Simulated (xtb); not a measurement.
**AgCBrO (SMILES [O+]#[C-]->[Ag][Br]): GFN2-xTB (ALPB acetone, hydrogen mass 1 u, md dump 30 fs, md temperature 200 K, md time 0.3 ps)**

We compute a short trajectory of AgCBrO. 

The calculation is run with xtb 6.7.1.

## (1) The system as given

The species is AgCBrO (4 atoms), meant as a singlet with charge 0. As SMILES, `[O+]#[C-]->[Ag][Br]`. All atoms were displaced at random from a relaxed shape. The run starts from this shape.

Bond lengths: Ag1–C2 1.911 Å, C2–O3 1.190 Å, Ag1–Br4 2.369 Å. Angles: Ag1–C2–O3 176.7°, C2–Ag1–Br4 177.7°.

## (2) A short trajectory at GFN2-xTB (ALPB acetone, hydrogen mass 1 u, md dump 30 fs, md temperature 200 K, md time 0.3 ps)

File detailed.inp:

```
$chrg 0
$spin 0
$md
   temp=200
   time=0.3
   step=1
   dump=30
   hmass=1
   shake=0
   nvt=false
$end
```

File start.xyz:

```xyz
4

Ag    -0.023536     0.022097    -0.655527
C     -0.047300     0.001333     1.255412
O      0.005926    -0.016247     2.443875
Br    -0.018851    -0.043650    -3.023237
```

On the command line:

```bash
$ xtb start.xyz --alpb acetone --md --input detailed.inp --gfn2 | tee out.txt
```

Output:

```text
* xtb version 6.7.1
[...]
      * Solvation model:               ALPB
        Solvent                        acetone
[...]
        Solvent mass                       5.8080E+01 g/mol
[...]
          :  # basis functions                  28          :
[...]
          :  # electrons                        28          :
[...]
          :  Hamiltonian                  GFN2-xTB          :
[...]
          :  net charge                          0          :
          :  unpaired electrons                  0          :
[...]
   *** convergence criteria satisfied after 17 iterations ***
[...]
         ::                     SUMMARY                     ::
         :::::::::::::::::::::::::::::::::::::::::::::::::::::
         :: total energy             -14.195148999247 Eh    ::
         :: w/o Gsasa/hb/shift       -14.185530246715 Eh    ::
         :: gradient norm              0.155690509580 Eh/a0 ::
         :: HOMO-LUMO gap              1.896008115647 eV    ::
         ::.................................................::
         :: SCC energy               -14.258216662891 Eh    ::
         :: -> isotropic ES            0.029787950928 Eh    ::
         :: -> anisotropic ES          0.001560737622 Eh    ::
         :: -> anisotropic XC         -0.002273653215 Eh    ::
         :: -> dispersion             -0.002523303601 Eh    ::
         :: -> Gsolv                  -0.012573706156 Eh    ::
         ::    -> Gelec               -0.002954953624 Eh    ::
         ::    -> Gsasa               -0.015542893796 Eh    ::
         ::    -> Ghb                  0.000000000000 Eh    ::
         ::    -> Gshift               0.005924141264 Eh    ::
[...]
        14        2.0000           -0.4133223             -11.2471 (HOMO)
        15                         -0.3436453              -9.3511 (LUMO)
[...]
     #   Z          covCN         q      C6AA      α(0)
     1  47          1.718     0.208   252.224    32.843
     2   6          1.744     0.152    27.598     8.497
     3   8          0.856    -0.060    15.933     5.352
     4  35          0.830    -0.300   193.209    22.411
[...]
     #   Z sym  total        # sym  WBO       # sym  WBO       # sym  WBO
 ---------------------------------------------------------------------------
     1  47      2.288 --     4      1.087     2      1.015     3      0.186
     2   6      3.482 --     3      2.362     1      1.015     4      0.105
     3   8      2.548 --     2      2.362     1      0.186
     4  35      1.192 --     1      1.087     2      0.105
 ---------------------------------------------------------------------------
[...]
molecular dipole:
                 x           y           z       tot (Debye)
 q only:       -0.013       0.036       1.540
   full:        0.004       0.066       2.239       5.692
molecular quadrupole (traceless):
[...]
          | TOTAL ENERGY              -14.195148999247 Eh   |
          | GRADIENT NORM               0.155690509580 Eh/α |
          | HOMO-LUMO GAP               1.896008115647 eV   |
           -------------------------------------------------
[...]
```

Standard error:

```text
normal termination of xtb
```

It took 0.74 s on 1 thread of Arm Neoverse V1, shared host.

The path in brief:

```csv
step,potential energy change (eV)
0,0.0000
1,0.0194
2,-0.1434
3,-0.1667
4,-0.0132
5,-0.0124
6,-0.1100
7,-0.1167
8,-0.0513
9,0.0343
```

## (3) Results

Level: GFN2-xTB (ALPB acetone, hydrogen mass 1 u, md dump 30 fs, md temperature 200 K, md time 0.3 ps).

| quantity | value |
| --- | --- |
| potential energy of the last frame | -14.19389 Eh |
